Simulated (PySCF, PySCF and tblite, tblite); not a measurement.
# C₃H₁₀BNO: a path driven as rotation about a bond, and NMR exchange, part 2 of 3

PySCF and tblite. Atoms count from 0. The steps go on from the part before.

## (10) Shieldings, saddle of leg 1: PBE0/pcSseg-1

What the job is given:

```
{"job": {"kind": "nmr", "xc": "PBE0", "basis": "pcSseg-1", "pop": false}, "charge": 0, "multiplicity": 1}
C     -1.649441    -1.125621     0.123788
N     -0.416487    -0.637159     0.718237
B      0.225952     0.549038     0.093638
C     -0.463641     1.989484     0.058950
O      1.425562     0.440558    -0.475305
C      2.165964    -0.756538    -0.546571
H     -1.475441    -1.306977    -0.936452
H     -1.930053    -2.069369     0.595035
H     -2.493942    -0.426873     0.216015
H     -0.550208    -0.516418     1.714927
H     -1.380189     1.964626    -0.527151
H     -0.739159     2.325093     1.056621
H      0.190441     2.736435    -0.379421
H      2.343121    -0.992560    -1.597939
H      1.622554    -1.572397    -0.066364
H      3.124966    -0.601321    -0.048006
```

The log of the run:

```text
coarse grid: 12696 points
cycle   1  E = -274.7301538504  dE =  5.285e-01  |g| = 6.653e-01  |ddm| = 3.261e+00
cycle   2  E = -274.6524397855  dE =  7.771e-02  |g| = 9.375e-01  |ddm| = 1.248e+00
cycle   3  E = -274.8198452704  dE = -1.674e-01  |g| = 1.225e-01  |ddm| = 7.550e-01
cycle   4  E = -274.8225543826  dE = -2.709e-03  |g| = 3.706e-02  |ddm| = 9.994e-02
cycle   5  E = -274.8228290454  dE = -2.747e-04  |g| = 8.858e-03  |ddm| = 3.183e-02
cycle   6  E = -274.8228429253  dE = -1.388e-05  |g| = 3.386e-03  |ddm| = 9.593e-03
cycle   7  E = -274.8228453344  dE = -2.409e-06  |g| = 3.069e-04  |ddm| = 2.646e-03
final grid: 120752 points
cycle   8  E = -274.8636915768  dE = -3.437e-05  |g| = 1.180e-02  |ddm| = 2.352e-02
cycle   9  E = -274.8636626476  dE =  2.893e-05  |g| = 1.737e-02  |ddm| = 1.796e-02
cycle  10  E = -274.8637189076  dE = -5.626e-05  |g| = 1.824e-03  |ddm| = 1.091e-02
cycle  11  E = -274.8637196116  dE = -7.040e-07  |g| = 1.155e-04  |ddm| = 1.346e-03
cycle  12  E = -274.8637196140  dE = -2.383e-09  |g| = 5.709e-05  |ddm| = 1.717e-04
cycle  13  E = -274.8637196147  dE = -6.820e-10  |g| = 1.786e-05  |ddm| = 5.632e-05
converged SCF energy = -274.8637196147

GIAO shielding tensors (ppm)
atom      isotropic    diamagn.    paramagn.     s11        s22        s33       span
  0 C      154.342     244.221     -89.879    128.857    149.408    184.762     55.905
  1 N      235.653     322.779     -87.126    182.328    232.802    291.828    109.500
  2 B       58.243     194.715    -136.472     33.877     53.789     87.062     53.186
  3 C      184.456     254.876     -70.420    169.508    187.021    196.839     27.331
  4 O      165.660     394.116    -228.457     -2.105    167.374    331.710    333.815
  5 C      133.456     245.080    -111.624    102.613    114.757    182.998     80.385
  6 H       29.518      30.473      -0.955     25.201     27.696     35.657     10.456
  7 H       28.810      28.510       0.300     24.104     26.946     35.382     11.278
  8 H       28.871      29.670      -0.799     23.703     27.606     35.304     11.601
  9 H       32.729      34.311      -1.582     24.773     30.507     42.907     18.133
 10 H       31.140      31.983      -0.843     27.192     29.982     36.246      9.054
 11 H       31.755      31.440       0.315     27.798     29.788     37.678      9.881
 12 H       31.436      31.363       0.072     26.879     29.816     37.612     10.733
 13 H       28.059      28.817      -0.758     24.163     25.880     34.134      9.971
 14 H       26.083      29.888      -3.805     21.196     27.217     29.837      8.640
 15 H       28.088      28.286      -0.198     23.941     25.977     34.346     10.405
```

Wall time 15 s (1 thread of AMD EPYC 9R45, shared host); peak memory 0.74 GiB.

In short: HOMO -6.27 eV, LUMO 0.64 eV; dipole 1.23 D.

The fields below are evaluated on a grid from the run's orbitals.

Frontier orbitals at PBE0/pcSseg-1, with the share of their density that lies nearest to each atom:

| orbital | energy (eV) | lies on |
| --- | --- | --- |
| HOMO | -6.27 | N1 60 %; H8, H9 about 8 % each |
| LUMO | 0.64 | B2 42 %; O4 13 %; H6, H9 about 8 % each |

ELF in a plane through or near 8 of the atoms.

Ten even steps from ' ' (0.00) to '@' (1.00):
```
                                                        
                                                        
                                                        
                ::##@@%%--                              
                **@@@@@@##                              
                ==@@@@@@**                              
            ::--==####**==......  --@@%%::              
          ::@@@@@@@@::::**==++--  ##@@@@++              
          ::@@@@@@@@++********--  ##@@%%==..            
            --##**..  --**%%**::..----%%::**--..        
                      ::==....==######..**##**--        
                ..::--**%%----##++--##--==**++--        
              ..--**++--%%%%==--##@@%%::                
                ::**++**--**--  --****..                
                ..--==%%@@@@%%..                        
                    ::%%@@@@@@++                        
                    ..**@@@@%%::                        
                        ....                            
                                                        
                                                        
```
The map spans 11.4 Å across and 10.6 Å up, centred on the molecule. Atoms in the plane (x, y in Å): C0 (-1.3, 1.5), B2 (0.0, -0.6), C3 (-1.0, -1.8), O4 (1.3, -0.8), C5 (2.4, 0.1), H7 (-1.4, 2.5), H8 (-2.3, 1.1), H12 (-0.5, -2.7).

log10 of the density (e/Å³) in the same plane.

Ten even steps from '0' (-4.0) to '9' (1.5):
```
0000000000000000000000000000
0000000000000000000000000000
0000000012221100000000000000
0000001234443221000000000000
0000001345554321000000000000
0000012356775433222221000000
0000123467776554444443210000
0000234677987665556654321000
0000234567677765567765432100
0000123455566766667976543100
0000112344556777777776543200
0000012345667887897665442100
0000012456777766776544321000
0000012456797665555432110000
0000012345677664333210000000
0000001234556654211000000000
0000000123445443200000000000
0000000011223221000000000000
0000000000011000000000000000
0000000000000000000000000000
```
The map spans 11.4 Å across and 10.6 Å up, centred on the molecule. Atoms in the plane (x, y in Å): C0 (-1.3, 1.5), B2 (0.0, -0.6), C3 (-1.0, -1.8), O4 (1.3, -0.8), C5 (2.4, 0.1), H7 (-1.4, 2.5), H8 (-2.3, 1.1), H12 (-0.5, -2.7).

On the surface of density 0.002 e/bohr³ the electrostatic potential runs from -1.32 V near O4 to 1.20 V near H9.

## (11) Shieldings, end: PBE0/pcSseg-1

What the job is given:

```
{"job": {"kind": "nmr", "xc": "PBE0", "basis": "pcSseg-1", "pop": false}, "charge": 0, "multiplicity": 1}
C     -1.242065    -1.567951     0.062616
N     -1.050027    -0.140904     0.206167
B      0.029716     0.732291    -0.030347
C     -0.222964     2.283050     0.277843
O      1.274386     0.445353    -0.486291
C      1.828149    -0.794239    -0.829585
H     -0.377353    -2.029272    -0.401933
H     -1.403045    -2.039369     1.038954
H     -2.117457    -1.774404    -0.561972
H     -1.883764     0.294391     0.571736
H     -1.066858     2.671148    -0.288054
H     -0.443196     2.446617     1.330515
H      0.646472     2.882312     0.027692
H      1.317034    -1.237294    -1.690780
H      1.798986    -1.496369     0.009842
H      2.872540    -0.617452    -1.099663
```

The log of the run:

```text
coarse grid: 12696 points
cycle   1  E = -274.7483552978  dE =  5.597e-01  |g| = 6.704e-01  |ddm| = 3.242e+00
cycle   2  E = -274.6764924965  dE =  7.186e-02  |g| = 9.245e-01  |ddm| = 1.267e+00
cycle   3  E = -274.8402792017  dE = -1.638e-01  |g| = 1.162e-01  |ddm| = 7.829e-01
cycle   4  E = -274.8426107601  dE = -2.332e-03  |g| = 3.754e-02  |ddm| = 8.935e-02
cycle   5  E = -274.8428904993  dE = -2.797e-04  |g| = 1.056e-02  |ddm| = 2.831e-02
cycle   6  E = -274.8429115961  dE = -2.110e-05  |g| = 3.246e-03  |ddm| = 7.998e-03
cycle   7  E = -274.8429138213  dE = -2.225e-06  |g| = 3.754e-04  |ddm| = 2.147e-03
final grid: 120752 points
cycle   8  E = -274.8850122650  dE = -4.892e-05  |g| = 1.107e-02  |ddm| = 2.723e-02
cycle   9  E = -274.8849928842  dE =  1.938e-05  |g| = 1.520e-02  |ddm| = 1.536e-02
cycle  10  E = -274.8850373223  dE = -4.444e-05  |g| = 1.909e-03  |ddm| = 9.171e-03
cycle  11  E = -274.8850380909  dE = -7.686e-07  |g| = 1.480e-04  |ddm| = 1.465e-03
cycle  12  E = -274.8850380953  dE = -4.373e-09  |g| = 5.746e-05  |ddm| = 1.647e-04
cycle  13  E = -274.8850380961  dE = -7.815e-10  |g| = 1.419e-05  |ddm| = 6.300e-05
converged SCF energy = -274.8850380961

GIAO shielding tensors (ppm)
atom      isotropic    diamagn.    paramagn.     s11        s22        s33       span
  0 C      154.200     244.157     -89.956    131.350    145.867    185.385     54.035
  1 N      186.028     322.989    -136.960    137.242    199.584    221.258     84.016
  2 B       73.484     194.576    -121.092     53.707     69.692     97.052     43.344
  3 C      184.824     253.631     -68.807    171.958    183.108    199.405     27.448
  4 O      250.339     393.147    -142.808    150.845    248.632    351.539    200.694
  5 C      130.972     244.624    -113.653    106.847    109.114    176.954     70.108
  6 H       28.203      31.086      -2.884     23.428     29.379     31.801      8.373
  7 H       28.715      28.822      -0.107     23.814     26.732     35.598     11.784
  8 H       28.812      28.467       0.345     23.914     26.905     35.616     11.702
  9 H       29.497      34.400      -4.902     20.800     31.970     35.722     14.922
 10 H       31.804      31.361       0.443     27.774     30.137     37.502      9.728
 11 H       31.750      31.558       0.192     27.839     29.955     37.456      9.617
 12 H       31.864      31.330       0.534     27.346     30.194     38.052     10.706
 13 H       27.544      29.935      -2.391     23.907     25.814     32.910      9.003
 14 H       27.543      30.389      -2.846     23.872     26.012     32.747      8.875
 15 H       27.615      27.993      -0.378     23.418     25.965     33.464     10.045
```

Run time: 9.9 s. Hardware: 1 thread of AMD EPYC 9R45, shared host; peak memory 0.76 GiB.

Key values: HOMO -6.95 eV, LUMO 1.30 eV; dipole 2.51 D.

## (12) Single-point energy: PBE0/pcSseg-1

What the job is given:

```
{"job": {"kind": "sp", "xc": "PBE0", "basis": "pcSseg-1", "pop": false}, "charge": 0, "multiplicity": 1}
C      0.192132    -1.188777     1.969982
N     -0.408977    -0.615087     0.781362
B      0.254525     0.506571     0.084548
C     -0.467723     1.923032     0.050302
O      1.438649     0.428676    -0.538942
C      2.237083    -0.721742    -0.664680
H      0.497059    -0.375065     2.626729
H     -0.551072    -1.793145     2.494914
H      1.074149    -1.821321     1.780447
H     -0.755321    -1.340706     0.168102
H     -1.447592     1.843595    -0.413254
H     -0.634609     2.290888     1.059461
H      0.108145     2.665689    -0.492795
H      2.781217    -0.650475    -1.608544
H      1.636373    -1.635287    -0.662963
H      2.955572    -0.765504     0.158031
```

The log of the run:

```text
coarse grid: 12696 points
cycle   1  E = -274.7214835307  dE =  5.382e-01  |g| = 6.779e-01  |ddm| = 3.261e+00
cycle   2  E = -274.6465035094  dE =  7.498e-02  |g| = 9.379e-01  |ddm| = 1.295e+00
cycle   3  E = -274.8147269192  dE = -1.682e-01  |g| = 1.192e-01  |ddm| = 7.761e-01
cycle   4  E = -274.8172285011  dE = -2.502e-03  |g| = 3.818e-02  |ddm| = 1.022e-01
cycle   5  E = -274.8175181646  dE = -2.897e-04  |g| = 9.393e-03  |ddm| = 3.291e-02
cycle   6  E = -274.8175341364  dE = -1.597e-05  |g| = 3.190e-03  |ddm| = 8.966e-03
cycle   7  E = -274.8175362766  dE = -2.140e-06  |g| = 2.687e-04  |ddm| = 2.425e-03
final grid: 120752 points
cycle   8  E = -274.8594227862  dE = -3.362e-05  |g| = 1.221e-02  |ddm| = 2.733e-02
cycle   9  E = -274.8593933350  dE =  2.945e-05  |g| = 1.767e-02  |ddm| = 1.926e-02
cycle  10  E = -274.8594527091  dE = -5.937e-05  |g| = 1.956e-03  |ddm| = 1.176e-02
cycle  11  E = -274.8594535088  dE = -7.998e-07  |g| = 1.377e-04  |ddm| = 1.434e-03
cycle  12  E = -274.8594535121  dE = -3.241e-09  |g| = 6.807e-05  |ddm| = 1.708e-04
cycle  13  E = -274.8594535130  dE = -9.253e-10  |g| = 2.295e-05  |ddm| = 7.113e-05
converged SCF energy = -274.8594535130
```

It took 5.2 s on 1 thread of AMD EPYC 9R45, shared host; peak memory 0.62 GiB.

Key values: HOMO -6.24 eV, LUMO 0.56 eV; dipole 2.40 D.

## (13) The path in numbers

What the job is given:

```
{"job": {"smiles": "CNB(C)OC", "charge": 0, "mult": 1, "motion": "rotation", "what": "aminoborane", "atoms": [2, 1], "drives": [{"terms": [["t", [3, 2, 1, 0], 0.25], ["t", [3, 2, 1, 9], 0.25], ["t", [4, 2, 1, 0], 0.25], ["t", [4, 2, 1, 9], 0.25]], "by": 180, "n": 12}], "flip": [2, 1], "study": "path", "level": {"kind": "nmr", "xc": "PBE0", "basis": "pcSseg-1"}, "fields": [60, 700, 800], "first": 4, "seed": 90, "refine": {"xc": "PBE0", "basis": "def2-SVP"}, "kind": "path"}, "charge": 0, "multiplicity": 1}
C     -1.864620    -0.847653     0.517899
N     -0.469006    -0.693223     0.183646
B      0.188898     0.453522    -0.289558
C     -0.582149     1.827282    -0.533528
O      1.525582     0.457979    -0.566602
C      2.361958    -0.655856    -0.411598
H     -2.381595     0.091842     0.345359
H     -2.332427    -1.622151    -0.098367
H     -1.987851    -1.126456     1.569382
H      0.051349    -1.545737     0.327488
H     -1.381138     1.717203    -1.263195
H     -1.031692     2.204055     0.382372
H      0.098505     2.587766    -0.902833
H      3.368502    -0.354334    -0.707118
H      2.041480    -1.488824    -1.047400
H      2.386607    -0.996472     0.629647
```

The log of the run:

```text
stationary points (kcal/mol above the start)
  n  kind          group   xTB      DFT    lowest mode
  0  minimum      Cs       0.00     0.00      99.4
  1  saddle       C1      14.54    17.55    -148.0
  2  saddle       C1      16.54    20.15    -196.8
  3  minimum      C1       3.06     4.21      24.1

GFN2-xTB energies: T/K, barrier G, reaction G (kcal/mol), k forward, k back (1/s)
 150.00    13.83     2.84   4.48e-08   0.000309
 200.00    13.90     2.81    0.00547       3.22
 250.00    14.00     2.79       6.31        873
 298.15    14.10     2.79        612   3.38e+04
 350.00    14.23     2.79    2.1e+04   5.81e+05
 400.00    14.37     2.80   2.71e+05    4.6e+06
 500.00    14.68     2.84      1e+07   8.75e+07

PBE0/pcSseg-1 + D3(BJ) energies: T/K, barrier G, reaction G (kcal/mol), k forward, k back (1/s)
 150.00    16.83     3.99   1.86e-12      6e-07
 200.00    16.91     3.96    2.8e-06     0.0295
 250.00    17.00     3.94     0.0145       20.1
 298.15    17.11     3.93       3.67    1.4e+03
 350.00    17.24     3.94        263   3.77e+04
 400.00    17.38     3.95   5.74e+03   4.11e+05
 500.00    17.68     3.99   4.42e+05   1.22e+07
```

Barriers by level (kcal/mol; entropies in cal/(mol K)). Zero-point and thermal terms come from xTB in every row. ΔG‡ leaves symmetry out; the rate counts equivalent paths (a factor of 2) and all 2 saddles; effective ΔG‡, where given, is the barrier that would give that rate by Eyring's equation alone:

| level | ΔE‡ | with zero-point | ΔH‡ | ΔS‡ | ΔG‡ (298 K) | ΔE of reaction | k at 298 K (1/s) | effective ΔG‡ |
| --- | --- | --- | --- | --- | --- | --- | --- | --- |
| GFN2-xTB | 14.54 | 13.76 | 13.41 | -2.3 | 14.10 | 3.06 | 6.1e+02 | 13.65 |
| PBE0/pcSseg-1 + D3(BJ) | 17.55 | 16.76 | 16.42 | -2.3 | 17.11 | 4.21 | 3.7 | 16.68 |

Sites that the driver pairs across this motion, and where their lines would merge (no couplings; faster rotations or exchange between molecules can average them sooner):

| nucleus | sites: shielding (ppm) | proton frequency (MHz) | spread (Hz) | coalescence (K) | lines at 298 K |
| --- | --- | --- | --- | --- | --- |
| ¹³C | C5: 135.1; C5 (end): 131.0 | 800 | 824 | not given | – |
| ¹³C | C3: 188.3; C3 (end): 184.8 | 800 | 696 | not given | – |
| ¹¹B | B2: 71.2; B2 (end): 73.5 | 800 | 588 | not given | – |
| ¹⁷O | O4: 246.7; O4 (end): 250.3 | 800 | 397 | not given | – |
| ¹H | H13, H14, H15: 28.03; H13, H14, H15 (end): 27.57 | 800 | 371 | not given | – |
| ¹H | H6, H7, H8: 28.82; H6, H7, H8 (end): 28.58 | 800 | 196 | not given | – |
| ¹H | H10, H11, H12: 31.58; H10, H11, H12 (end): 31.81 | 800 | 182 | not given | – |
| ¹⁵N | N1: 187.9; N1 (end): 186.0 | 800 | 152 | not given | – |

A dash: the driver gave no coalescence for this row (it judged the minor form too scarce).

Rows that set an atom against itself at the end compare its shielding in the two forms.

Lines of quadrupolar nuclei are broad, so their coalescence could hardly be seen.

## (14) Shieldings, start: PBE0/6-311+G(2d,p)

What the job is given:

```
{"job": {"kind": "nmr", "xc": "PBE0", "basis": "6-311+G(2d,p)", "pop": false}, "charge": 0, "multiplicity": 1}
C     -1.864620    -0.847653     0.517899
N     -0.469006    -0.693223     0.183646
B      0.188898     0.453522    -0.289558
C     -0.582149     1.827282    -0.533528
O      1.525582     0.457979    -0.566602
C      2.361958    -0.655856    -0.411598
H     -2.381595     0.091842     0.345359
H     -2.332427    -1.622151    -0.098367
H     -1.987851    -1.126456     1.569382
H      0.051349    -1.545737     0.327488
H     -1.381138     1.717203    -1.263195
H     -1.031692     2.204055     0.382372
H      0.098505     2.587766    -0.902833
H      3.368502    -0.354334    -0.707118
H      2.041480    -1.488824    -1.047400
H      2.386607    -0.996472     0.629647
```

The log of the run:

```text
coarse grid: 12696 points
cycle   1  E = -274.9108123161  dE =  5.637e-01  |g| = 6.900e-01  |ddm| = 3.091e+00
cycle   2  E = -274.8145674618  dE =  9.624e-02  |g| = 1.000e+00  |ddm| = 1.240e+00
cycle   3  E = -275.0084429224  dE = -1.939e-01  |g| = 1.216e-01  |ddm| = 7.639e-01
cycle   4  E = -275.0108916124  dE = -2.449e-03  |g| = 4.537e-02  |ddm| = 8.810e-02
cycle   5  E = -275.0113019155  dE = -4.103e-04  |g| = 1.182e-02  |ddm| = 3.087e-02
cycle   6  E = -275.0113284213  dE = -2.651e-05  |g| = 3.731e-03  |ddm| = 8.660e-03
cycle   7  E = -275.0113313039  dE = -2.883e-06  |g| = 3.791e-04  |ddm| = 2.233e-03
final grid: 120752 points
cycle   8  E = -275.0051969686  dE = -8.253e-05  |g| = 1.109e-02  |ddm| = 6.488e-02
cycle   9  E = -275.0051774163  dE =  1.955e-05  |g| = 1.514e-02  |ddm| = 1.421e-02
cycle  10  E = -275.0052214097  dE = -4.399e-05  |g| = 2.062e-03  |ddm| = 8.215e-03
cycle  11  E = -275.0052222755  dE = -8.659e-07  |g| = 2.376e-04  |ddm| = 1.433e-03
cycle  12  E = -275.0052222875  dE = -1.195e-08  |g| = 6.579e-05  |ddm| = 2.238e-04
cycle  13  E = -275.0052222885  dE = -1.005e-09  |g| = 1.711e-05  |ddm| = 6.418e-05
cycle  14  E = -275.0052222885  dE = -6.321e-11  |g| = 5.958e-06  |ddm| = 1.614e-05
converged SCF energy = -275.0052222885

GIAO shielding tensors (ppm)
atom      isotropic    diamagn.    paramagn.     s11        s22        s33       span
  0 C      157.593     243.823     -86.230    136.145    148.027    188.605     52.460
  1 N      187.405     311.578    -124.173    119.947    221.048    221.219    101.272
  2 B       74.155     188.109    -113.954     53.935     72.920     95.610     41.676
  3 C      190.774     247.508     -56.734    186.721    188.521    197.080     10.359
  4 O      245.740     387.135    -141.394    140.847    253.891    342.483    201.636
  5 C      138.478     245.083    -106.605    111.018    117.310    187.107     76.089
  6 H       28.966      30.128      -1.162     24.332     30.062     32.504      8.171
  7 H       29.102      29.511      -0.408     24.314     27.096     35.896     11.581
  8 H       29.101      29.619      -0.518     24.312     27.094     35.897     11.585
  9 H       29.588      32.625      -3.037     21.662     31.383     35.719     14.058
 10 H       31.849      30.822       1.027     27.763     30.301     37.482      9.719
 11 H       31.852      30.902       0.950     27.785     30.276     37.497      9.712
 12 H       31.967      30.943       1.024     27.614     30.366     37.921     10.307
 13 H       28.109      30.741      -2.632     23.925     26.524     33.877      9.953
 14 H       28.417      30.344      -1.927     24.867     26.334     34.049      9.182
 15 H       28.417      30.444      -2.026     24.866     26.339     34.047      9.181
```

It took 18 s on 1 thread of AMD EPYC 9R45, shared host; peak memory 0.91 GiB.

Key values: HOMO -7.03 eV, LUMO 0.08 eV; dipole 2.26 D.

## (15) Single-point energy, saddle of leg 1: PBE0/6-311+G(2d,p)

What the job is given:

```
{"job": {"kind": "sp", "xc": "PBE0", "basis": "6-311+G(2d,p)", "pop": false}, "charge": 0, "multiplicity": 1}
C     -1.649441    -1.125621     0.123788
N     -0.416487    -0.637159     0.718237
B      0.225952     0.549038     0.093638
C     -0.463641     1.989484     0.058950
O      1.425562     0.440558    -0.475305
C      2.165964    -0.756538    -0.546571
H     -1.475441    -1.306977    -0.936452
H     -1.930053    -2.069369     0.595035
H     -2.493942    -0.426873     0.216015
H     -0.550208    -0.516418     1.714927
H     -1.380189     1.964626    -0.527151
H     -0.739159     2.325093     1.056621
H      0.190441     2.736435    -0.379421
H      2.343121    -0.992560    -1.597939
H      1.622554    -1.572397    -0.066364
H      3.124966    -0.601321    -0.048006
```

The log of the run:

```text
coarse grid: 12696 points
cycle   1  E = -274.8870315772  dE =  5.271e-01  |g| = 6.841e-01  |ddm| = 3.078e+00
cycle   2  E = -274.7916271866  dE =  9.540e-02  |g| = 9.960e-01  |ddm| = 1.290e+00
cycle   3  E = -274.9819591748  dE = -1.903e-01  |g| = 1.254e-01  |ddm| = 7.552e-01
cycle   4  E = -274.9846933791  dE = -2.734e-03  |g| = 4.358e-02  |ddm| = 1.113e-01
cycle   5  E = -274.9850701763  dE = -3.768e-04  |g| = 1.070e-02  |ddm| = 3.541e-02
cycle   6  E = -274.9850908450  dE = -2.067e-05  |g| = 3.817e-03  |ddm| = 1.083e-02
cycle   7  E = -274.9850938489  dE = -3.004e-06  |g| = 3.507e-04  |ddm| = 2.705e-03
final grid: 120752 points
cycle   8  E = -274.9774634799  dE = -6.947e-05  |g| = 1.177e-02  |ddm| = 7.049e-02
cycle   9  E = -274.9774351875  dE =  2.829e-05  |g| = 1.714e-02  |ddm| = 1.747e-02
cycle  10  E = -274.9774896276  dE = -5.444e-05  |g| = 1.956e-03  |ddm| = 1.038e-02
cycle  11  E = -274.9774904038  dE = -7.762e-07  |g| = 2.032e-04  |ddm| = 1.312e-03
cycle  12  E = -274.9774904128  dE = -8.955e-09  |g| = 6.466e-05  |ddm| = 2.850e-04
cycle  13  E = -274.9774904137  dE = -8.517e-10  |g| = 2.200e-05  |ddm| = 6.539e-05
converged SCF energy = -274.9774904137
```

It took 8.3 s on 1 thread of AMD EPYC 9R45, shared host; peak memory 0.68 GiB.

Key values: HOMO -6.34 eV, LUMO 0.03 eV; dipole 1.06 D.

(Continued in part 3 of 3.)
